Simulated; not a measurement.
# AcP (zincblende): response to moved atoms and strain

Aim: move atoms of AcP (zincblende) or strain its cell, and read the forces, the stress and the rise in energy. The start comes from a prototype table, not from a measured structure.

Program: an electronic-structure code. Level of theory: DFT PBE, scalar-relativistic, plane waves, PAW. These are calculated values, not measurements.

1 further run of the same task is left out (it didn't finish).

**1. Starting point**

The structure is cubic, space group F-43m (No. 216). The conventional cell has a = 6.867 Å, b = 6.867 Å, c = 6.867 Å, α = 90.00°, β = 90.00°, γ = 90.00°. Ac (site symmetry -43m) is surrounded by 4 P at 2.97 Å. P (site symmetry -43m) is surrounded by 4 Ac at 2.97 Å.

As a file:

```cif
data_structure
_symmetry_space_group_name_H-M 'P 1'
_symmetry_Int_Tables_number 1
_cell_length_a 4.8560
_cell_length_b 4.8560
_cell_length_c 4.8560
_cell_angle_alpha 60.000
_cell_angle_beta 60.000
_cell_angle_gamma 60.000
_cell_volume 80.97
loop_
_atom_site_label
_atom_site_type_symbol
_atom_site_fract_x
_atom_site_fract_y
_atom_site_fract_z
_atom_site_occupancy
Ac1 Ac 0.00000 0.00000 0.00000 1
P1 P 0.25000 0.25000 0.25000 1
```

This cell comes from an earlier session at PBE: 40.485 Å³/atom at -0.03 GPa, on a 10×10×10 mesh.

The changes: atom 2 (P) moved 0.08 Å along x; atom 1 (Ac) moved 0.05 Å along x; strain e1 = +0.03, atoms carried along; strain e6 = -0.01, atoms carried along; all atoms moved at random (σ = 0.03 Å), cell strained at random (1 %); all atoms moved at random (σ = 0.1 Å), cell strained at random (1 %).

**2. Atom 2 (P) moved 0.08 Å along x**

input.yaml reads:

```yaml
crystal:
  lattice:
    - [0.0, 3.4337165141, 3.4337165141]
    - [3.4337165141, 0.0, 3.4337165141]
    - [3.4337165141, 3.4337165141, 0.0]
  atoms:
    - { symbol: Ac, position: [0.0, 0.0, 0.0] }
    - { symbol: P, position: [0.2383508147, 0.2616491853, 0.2616491853] }
basis:
  ecutwfc: 600
  ecutrho_ratio: 5
kpoints:
  mp_grid: { grid: [10, 10, 10] }
hamiltonian:
  xc: pbe
scf:
  occupations: { method: gaussian, width: 0.05 }
output:
  forces: true
  stress: true
  eigenvalues: true
```

Output, shortened:

```text
Warning: RAYON_NUM_THREADS=2 ignored (pool sized by the plan → 2); use --threads N
[...]
Pseudopotentials: kind: paw
Pseudopotential: Ac, paw, valence charge 21, recommended cutoff 590 eV (normal), Ac.paw
Pseudopotential: P, paw, valence charge 5, recommended cutoff 420 eV (normal), P.paw
Functional definition: PBE
[...]
Crystal: 2 atoms, lattice volume = 80.970 Å³
Basis set: ecut = 600 eV, 2733 PW (Γ), exchange–correlation on 90×90×90 points (8 copies of the dense FFT grid, shifted against one another)
Bands: 17, of which v1, the nominal top of the filled ones, is band 13 counted from 1 (12 counted from 0)
Symmetry: 4 space group operations
Space group: Imm2 (ITA 44), of the structure as read, at distance tolerance 4.3e-5 Å
k-points: 171 of 1000 (time reversal used)
[...]
SCF iter   1: F=—  HF=-16792.866507 eV  |F-HF|=—  |Δ(HF+E_count)|=         —  Δρ=2.95e-2  dr2=1.84e0  ethr=3.10e-3  ⟨swp⟩=10.9  Hψ=23101  notcnv=0
[...]
SCF iter   8: F=-16792.395217 eV  HF=-16792.395217 eV  |F-HF|=1.16e-9  |Δ(HF+E_count)|=   3.42e-7  Δρ=5.08e-6  dr2=2.30e-8  ethr=3.85e-10  ⟨swp⟩=10.4  Hψ=19173  notcnv=0
[...]
SCF converged after 8 iterations
Free energy (F): -16792.395217 eV
[...]
E sigma→0 (E₀):  -16792.395217 eV
Fermi energy:    7.583987 eV
[...]
--- Forces (eV/Å), atoms counted from 1 ---
  atom   1  Ac     0.41062186    -0.00000000     0.00000000
  atom   2  P     -0.41075908     0.00000000    -0.00000000
[...]
--- Stress (GPa, compression-positive) ---
       -0.028623       0.000000      -0.000000
        0.000000       0.089691      -1.115166
       -0.000000      -1.115166       0.089691
  P = ⅓ Tr σ = 0.0503 GPa (0.503 kbar)
--- Band table (eV; the first three rows and the last of 171) ---
  k-point 0: bands = ["-66.7062", "-66.7036", "-66.6987", "-66.6914", "-66.6891", "-27.4852", "-7.1922", "-7.1831", "-7.1769", "-1.5962", "5.6860", "5.7060", "5.7456", "8.2289", "10.2591", "10.2663", "11.6260"]
[...]
```

It took 22 s on 2 threads of an x86-64 CPU, shared host; peak memory 0.76 GiB.

In short: volume 40.485 Å³/atom, pressure 0.05 GPa, gap on the mesh 1.29 eV.

Forces on the atoms, as numbers:

| atom | x (eV/Å) | y (eV/Å) | z (eV/Å) |
| --- | --- | --- | --- |
| Ac1 | 0.411 | 0.000 | 0.000 |
| P2 | -0.411 | 0.000 | 0.000 |

**3. Atom 1 (Ac) moved 0.05 Å along x**

Edit input.yaml of step 2 so:

```diff
@@ -6,4 +6,4 @@
   atoms:
-    - { symbol: Ac, position: [0.0, 0.0, 0.0] }
-    - { symbol: P, position: [0.2383508147, 0.2616491853, 0.2616491853] }
+    - { symbol: Ac, position: [-0.0072807408, 0.0072807408, 0.0072807408] }
+    - { symbol: P, position: [0.25, 0.25, 0.25] }
 basis:
```

Output, shortened:

```text
Warning: RAYON_NUM_THREADS=2 ignored (pool sized by the plan → 2); use --threads N
[...]
[... 4 set-up lines as earlier in the session ...]
[...]
Crystal: 2 atoms, lattice volume = 80.970 Å³
Basis set: ecut = 600 eV, 2733 PW (Γ), exchange–correlation on 90×90×90 points (8 copies of the dense FFT grid, shifted against one another)
Bands: 17, of which v1, the nominal top of the filled ones, is band 13 counted from 1 (12 counted from 0)
[... 2 set-up lines as earlier in the session ...]
k-points: 171 of 1000 (time reversal used)
[...]
SCF iter   1: F=—  HF=-16792.873771 eV  |F-HF|=—  |Δ(HF+E_count)|=         —  Δρ=2.94e-2  dr2=1.83e0  ethr=3.10e-3  ⟨swp⟩=10.9  Hψ=23036  notcnv=0
[...]
SCF iter   8: F=-16792.405232 eV  HF=-16792.405232 eV  |F-HF|=1.94e-9  |Δ(HF+E_count)|=   2.11e-7  Δρ=4.24e-6  dr2=1.43e-8  ethr=3.85e-10  ⟨swp⟩=10.4  Hψ=19197  notcnv=0
[...]
SCF converged after 8 iterations
Free energy (F): -16792.405232 eV
[...]
E sigma→0 (E₀):  -16792.405232 eV
Fermi energy:    7.582451 eV
[...]
--- Forces (eV/Å), atoms counted from 1 ---
  atom   1  Ac    -0.25674549    -0.00000000    -0.00000000
  atom   2  P      0.25683634     0.00000000    -0.00000000
[...]
--- Stress (GPa, compression-positive) ---
       -0.030020       0.000000      -0.000000
        0.000000       0.016133       0.695221
       -0.000000       0.695221       0.016133
  P = ⅓ Tr σ = 0.0007 GPa (0.007 kbar)
--- Band table (eV; the first three rows and the last of 171) ---
  k-point 0: bands = ["-66.7068", "-66.7057", "-66.6988", "-66.6947", "-66.6928", "-27.4863", "-7.1886", "-7.1833", "-7.1791", "-1.5957", "5.6937", "5.7085", "5.7311", "8.2306", "10.2615", "10.2643", "11.6620"]
[...]
```

It took 23 s on 2 threads of an x86-64 CPU, shared host; peak memory 0.76 GiB.

Read off: volume 40.485 Å³/atom, pressure 0.00 GPa, gap on the mesh 1.30 eV.

Forces on the atoms, as numbers:

| atom | x (eV/Å) | y (eV/Å) | z (eV/Å) |
| --- | --- | --- | --- |
| Ac1 | -0.257 | 0.000 | 0.000 |
| P2 | 0.257 | 0.000 | 0.000 |

**4. Strain e1 = +0.03, atoms carried along**

input.yaml reads:

```yaml
crystal:
  lattice:
    - [0.0, 3.4337165141, 3.4337165141]
    - [3.5367280095, 0.0, 3.4337165141]
    - [3.5367280095, 3.4337165141, 0.0]
  atoms:
    - { symbol: Ac, position: [0.0, 0.0, 0.0] }
    - { symbol: P, position: [0.25, 0.25, 0.25] }
basis:
  ecutwfc: 600
  ecutrho_ratio: 5
kpoints:
  mp_grid: { grid: [10, 10, 10] }
hamiltonian:
  xc: pbe
scf:
  occupations: { method: gaussian, width: 0.05 }
output:
  forces: true
  stress: true
  eigenvalues: true
```

Output, shortened:

```text
Warning: RAYON_NUM_THREADS=2 ignored (pool sized by the plan → 2); use --threads N
[...]
[... 4 set-up lines as earlier in the session ...]
[...]
Crystal: 2 atoms, lattice volume = 83.399 Å³
Basis set: ecut = 600 eV, 2783 PW (Γ), exchange–correlation on 90×90×90 points (8 copies of the dense FFT grid, shifted against one another)
Bands: 17, of which v1, the nominal top of the filled ones, is band 13 counted from 1 (12 counted from 0)
Symmetry: 8 space group operations
Space group: I-4m2 (ITA 119), of the structure as read, at distance tolerance 4.4e-5 Å
k-points: 102 of 1000 (time reversal used)
[...]
SCF iter   1: F=—  HF=-16792.854056 eV  |F-HF|=—  |Δ(HF+E_count)|=         —  Δρ=2.87e-2  dr2=1.81e0  ethr=3.10e-3  ⟨swp⟩=10.9  Hψ=13714  notcnv=0
[...]
SCF iter   8: F=-16792.400775 eV  HF=-16792.400775 eV  |F-HF|=6.33e-10  |Δ(HF+E_count)|=   2.07e-8  Δρ=8.63e-7  dr2=8.12e-10  ethr=3.58e-10  ⟨swp⟩=3.4  Hψ=6753  notcnv=0
[...]
SCF converged after 8 iterations
Free energy (F): -16792.400775 eV
[...]
E sigma→0 (E₀):  -16792.400775 eV
Fermi energy:    7.273373 eV
[...]
--- Forces (eV/Å), atoms counted from 1 ---
  atom   1  Ac     0.00000000     0.00000000     0.00000000
  atom   2  P      0.00000000     0.00000000    -0.00000000
[...]
--- Stress (GPa, compression-positive) ---
       -1.407702       0.000000       0.000000
        0.000000      -1.147183      -0.000000
        0.000000      -0.000000      -1.147183
  P = ⅓ Tr σ = -1.2340 GPa (-12.340 kbar)
--- Band table (eV; the first three rows and the last of 102) ---
  k-point 0: bands = ["-67.1278", "-67.1239", "-67.1182", "-67.1146", "-67.1146", "-27.8866", "-7.5672", "-7.5672", "-7.5628", "-1.8289", "5.4455", "5.4852", "5.4852", "7.9027", "9.8074", "10.0491", "11.2524"]
[...]
```

Run time: 18 s. Hardware: 2 threads of an x86-64 CPU, shared host; peak memory 0.65 GiB.

This gives: volume 41.699 Å³/atom, pressure -1.23 GPa, mesh gap 1.26 eV.

**5. Strain e6 = -0.01, atoms carried along**

Edit input.yaml of step 4 so:

```diff
@@ -2,5 +2,5 @@
   lattice:
-    - [0.0, 3.4337165141, 3.4337165141]
-    - [3.5367280095, 0.0, 3.4337165141]
-    - [3.5367280095, 3.4337165141, 0.0]
+    - [-0.0171685826, 3.4337165141, 3.4337165141]
+    - [3.4337165141, -0.0171685826, 3.4337165141]
+    - [3.4165479315, 3.4165479315, 0.0]
   atoms:
```

Output, shortened:

```text
Warning: RAYON_NUM_THREADS=2 ignored (pool sized by the plan → 2); use --threads N
[...]
[... 4 set-up lines as earlier in the session ...]
[...]
Crystal: 2 atoms, lattice volume = 80.968 Å³
Basis set: ecut = 600 eV, 2729 PW (Γ), exchange–correlation on 90×90×90 points (8 copies of the dense FFT grid, shifted against one another)
Bands: 17, of which v1, the nominal top of the filled ones, is band 13 counted from 1 (12 counted from 0)
[... 2 set-up lines as earlier in the session ...]
k-points: 171 of 1000 (time reversal used)
[...]
SCF iter   1: F=—  HF=-16792.877989 eV  |F-HF|=—  |Δ(HF+E_count)|=         —  Δρ=2.94e-2  dr2=1.83e0  ethr=3.10e-3  ⟨swp⟩=11.0  Hψ=23110  notcnv=0
[...]
SCF iter   8: F=-16792.410942 eV  HF=-16792.410942 eV  |F-HF|=5.06e-10  |Δ(HF+E_count)|=   2.82e-8  Δρ=4.44e-6  dr2=1.44e-8  ethr=3.85e-10  ⟨swp⟩=10.6  Hψ=19175  notcnv=0
[...]
SCF converged after 8 iterations
Free energy (F): -16792.410942 eV
[...]
E sigma→0 (E₀):  -16792.410942 eV
Fermi energy:    7.581782 eV
[...]
--- Forces (eV/Å), atoms counted from 1 ---
  atom   1  Ac     0.00000000    -0.00000000    -0.07008461
  atom   2  P      0.00000000     0.00000000     0.07014666
[...]
--- Stress (GPa, compression-positive) ---
       -0.026666       0.282209      -0.000000
        0.282209      -0.026666      -0.000000
       -0.000000      -0.000000      -0.026386
  P = ⅓ Tr σ = -0.0266 GPa (-0.266 kbar)
--- Band table (eV; the first three rows and the last of 171) ---
  k-point 0: bands = ["-66.7066", "-66.7065", "-66.6974", "-66.6965", "-66.6958", "-27.4865", "-7.1832", "-7.1832", "-7.1829", "-1.5951", "5.6971", "5.7101", "5.7239", "8.2320", "10.2632", "10.2638", "11.7024"]
[...]
```

It took 23 s on 2 threads of an x86-64 CPU, shared host; peak memory 0.76 GiB.

This gives: volume 40.484 Å³/atom, pressure -0.03 GPa, gap on the mesh 1.30 eV.

Forces on the atoms, as numbers:

| atom | x (eV/Å) | y (eV/Å) | z (eV/Å) |
| --- | --- | --- | --- |
| Ac1 | 0.000 | 0.000 | -0.070 |
| P2 | 0.000 | 0.000 | 0.070 |

**6. All atoms moved at random (σ = 0.03 Å), cell strained at random (1 %)**

input.yaml reads:

```yaml
crystal:
  lattice:
    - [-0.0303546154, 3.5117191941, 3.4591620607]
    - [3.4427292232, 0.0168939935, 3.4119134518]
    - [3.4436697458, 3.4654111078, 0.0159534709]
  atoms:
    - { symbol: Ac, position: [0.000541441, -0.0030477794, 0.0073922369] }
    - { symbol: P, position: [0.249458559, 0.2530477794, 0.2426077631] }
basis:
  ecutwfc: 600
  ecutrho_ratio: 5
kpoints:
  mp_grid: { grid: [10, 10, 10] }
hamiltonian:
  xc: pbe
scf:
  occupations: { method: gaussian, width: 0.05 }
output:
  forces: true
  stress: true
  eigenvalues: true
```

Output, shortened:

```text
Warning: RAYON_NUM_THREADS=2 ignored (pool sized by the plan → 2); use --threads N
[...]
[... 4 set-up lines as earlier in the session ...]
[...]
Crystal: 2 atoms, lattice volume = 82.495 Å³
Basis set: ecut = 600 eV, 2737 PW (Γ), exchange–correlation on 90×90×90 points (8 copies of the dense FFT grid, shifted against one another)
Bands: 17, of which v1, the nominal top of the filled ones, is band 13 counted from 1 (12 counted from 0)
Symmetry: 1 space group operations
Space group: P1 (ITA 1), of the structure as read, at distance tolerance 4.4e-5 Å
k-points: 504 of 1000 (time reversal used)
[...]
SCF iter   1: F=—  HF=-16792.857608 eV  |F-HF|=—  |Δ(HF+E_count)|=         —  Δρ=2.90e-2  dr2=1.83e0  ethr=3.10e-3  ⟨swp⟩=10.9  Hψ=68504  notcnv=0
[...]
SCF iter   8: F=-16792.395300 eV  HF=-16792.395300 eV  |F-HF|=7.58e-9  |Δ(HF+E_count)|=   3.27e-7  Δρ=5.59e-6  dr2=3.08e-8  ethr=3.85e-10  ⟨swp⟩=10.7  Hψ=56772  notcnv=0
[...]
SCF converged after 8 iterations
Free energy (F): -16792.395300 eV
[...]
E sigma→0 (E₀):  -16792.395300 eV
Fermi energy:    7.386432 eV
[...]
--- Forces (eV/Å), atoms counted from 1 ---
  atom   1  Ac    -0.02411465    -0.32380340     0.02137733
  atom   2  P      0.02405022     0.32394014    -0.02134793
[...]
--- Stress (GPa, compression-positive) ---
       -0.735203       0.001006       0.918517
        0.001006      -0.810317      -0.110701
        0.918517      -0.110701      -0.677725
  P = ⅓ Tr σ = -0.7411 GPa (-7.411 kbar)
--- Band table (eV; the first three rows and the last of 504) ---
  k-point 0: bands = ["-66.9706", "-66.9696", "-66.9629", "-66.9582", "-66.9547", "-27.7381", "-7.4296", "-7.4260", "-7.4207", "-1.7436", "5.5193", "5.5537", "5.6044", "8.0214", "9.9999", "10.1034", "11.4405"]
[...]
```

Wall time 68 s (2 threads of an x86-64 CPU, shared host); peak memory 1.4 GiB.

This gives: volume 41.248 Å³/atom, pressure -0.74 GPa, mesh gap 1.27 eV.

Forces on the atoms, as numbers:

| atom | x (eV/Å) | y (eV/Å) | z (eV/Å) |
| --- | --- | --- | --- |
| Ac1 | -0.024 | -0.324 | 0.021 |
| P2 | 0.024 | 0.324 | -0.021 |

**7. All atoms moved at random (σ = 0.1 Å), cell strained at random (1 %)**

input.yaml reads:

```yaml
crystal:
  lattice:
    - [-0.0110290048, 3.4644533394, 3.4315316002]
    - [3.4594800864, -0.0390323925, 3.459534988]
    - [3.4374021136, 3.4703787543, -0.0169544197]
  atoms:
    - { symbol: Ac, position: [0.017306252, 0.0047264905, -0.0374656309] }
    - { symbol: P, position: [0.232693748, 0.2452735095, 0.2874656309] }
basis:
  ecutwfc: 600
  ecutrho_ratio: 5
kpoints:
  mp_grid: { grid: [10, 10, 10] }
hamiltonian:
  xc: pbe
scf:
  occupations: { method: gaussian, width: 0.05 }
output:
  forces: true
  stress: true
  eigenvalues: true
```

Output, shortened:

```text
Warning: RAYON_NUM_THREADS=2 ignored (pool sized by the plan → 2); use --threads N
[...]
[... 4 set-up lines as earlier in the session ...]
[...]
Crystal: 2 atoms, lattice volume = 83.193 Å³
Basis set: ecut = 600 eV, 2743 PW (Γ), exchange–correlation on 90×90×90 points (8 copies of the dense FFT grid, shifted against one another)
Bands: 17, of which v1, the nominal top of the filled ones, is band 13 counted from 1 (12 counted from 0)
[... 2 set-up lines as earlier in the session ...]
k-points: 504 of 1000 (time reversal used)
[...]
SCF iter   1: F=—  HF=-16792.656834 eV  |F-HF|=—  |Δ(HF+E_count)|=         —  Δρ=3.09e-2  dr2=2.04e0  ethr=3.10e-3  ⟨swp⟩=11.0  Hψ=68953  notcnv=0
[...]
SCF iter   8: F=-16792.119864 eV  HF=-16792.119864 eV  |F-HF|=1.62e-8  |Δ(HF+E_count)|=   3.46e-7  Δρ=7.54e-6  dr2=4.74e-8  ethr=3.85e-10  ⟨swp⟩=11.2  Hψ=58904  notcnv=0
[...]
SCF converged after 8 iterations
Free energy (F): -16792.119864 eV
[...]
E sigma→0 (E₀):  -16792.119864 eV
Fermi energy:    7.296724 eV
[...]
--- Forces (eV/Å), atoms counted from 1 ---
  atom   1  Ac     1.32136863     1.17590150    -1.21765959
  atom   2  P     -1.32143145    -1.17598548     1.21775177
[...]
--- Stress (GPa, compression-positive) ---
       -0.158779       2.780189      -2.518816
        2.780189       0.433450      -3.113772
       -2.518816      -3.113772       0.415095
  P = ⅓ Tr σ = 0.2299 GPa (2.299 kbar)
--- Band table (eV; the first three rows and the last of 504) ---
  k-point 0: bands = ["-67.0491", "-67.0473", "-67.0225", "-67.0176", "-67.0032", "-27.8233", "-7.6273", "-7.5092", "-7.5072", "-1.8028", "5.4601", "5.4957", "5.5850", "7.9059", "9.8985", "9.9863", "11.1551"]
[...]
```

It took 62 s on 2 threads of an x86-64 CPU, shared host; peak memory 1.4 GiB.

Read off: volume 41.596 Å³/atom, pressure 0.23 GPa, gap on the mesh 1.22 eV.

Forces on the atoms, as numbers:

| atom | x (eV/Å) | y (eV/Å) | z (eV/Å) |
| --- | --- | --- | --- |
| Ac1 | 1.321 | 1.176 | -1.218 |
| P2 | -1.321 | -1.176 | 1.218 |

**8. The distortions side by side**

| change | change of free energy (meV/atom) | largest force (eV/Å) | largest change of stress (GPa) |
| --- | --- | --- | --- |
| atom 2 (P) moved 0.08 Å along x | 8.22 | 0.411 | 1.12 |
| atom 1 (Ac) moved 0.05 Å along x | 3.21 | 0.257 | 0.70 |
| strain e1 = +0.03, atoms carried along | 5.44 | 0.000 | 1.38 |
| strain e6 = -0.01, atoms carried along | 0.36 | 0.070 | 0.28 |
| all atoms moved at random (σ = 0.03 Å), cell strained at random (1 %) | 8.18 | 0.326 | 0.92 |
| all atoms moved at random (σ = 0.1 Å), cell strained at random (1 %) | 145.90 | 2.148 | 3.11 |

Moving atom 2 by 0.08 Å meets a restoring force of 0.411 eV/Å along the move, a force constant of about 5.1 eV/Å². Moving atom 1 by 0.05 Å meets a restoring force of 0.257 eV/Å along the move, a force constant of about 5.1 eV/Å². The strain e1 = +0.03 changes that stress component by -1.38 GPa (compression positive), a ratio of 46 GPa; that is a secant over a finite strain with the atoms carried along, not the elastic constant. The strain e6 = -0.01 changes that stress component by +0.28 GPa (compression positive), a ratio of 28 GPa; that is a secant over a finite strain with the atoms carried along, not the elastic constant. No change lowers the energy by more than 0.5 meV/atom; other distortions weren't tried. Spin–orbit coupling is left out, though the cell holds Ac; in elements this heavy it can shift levels and gaps by tenths of an eV.
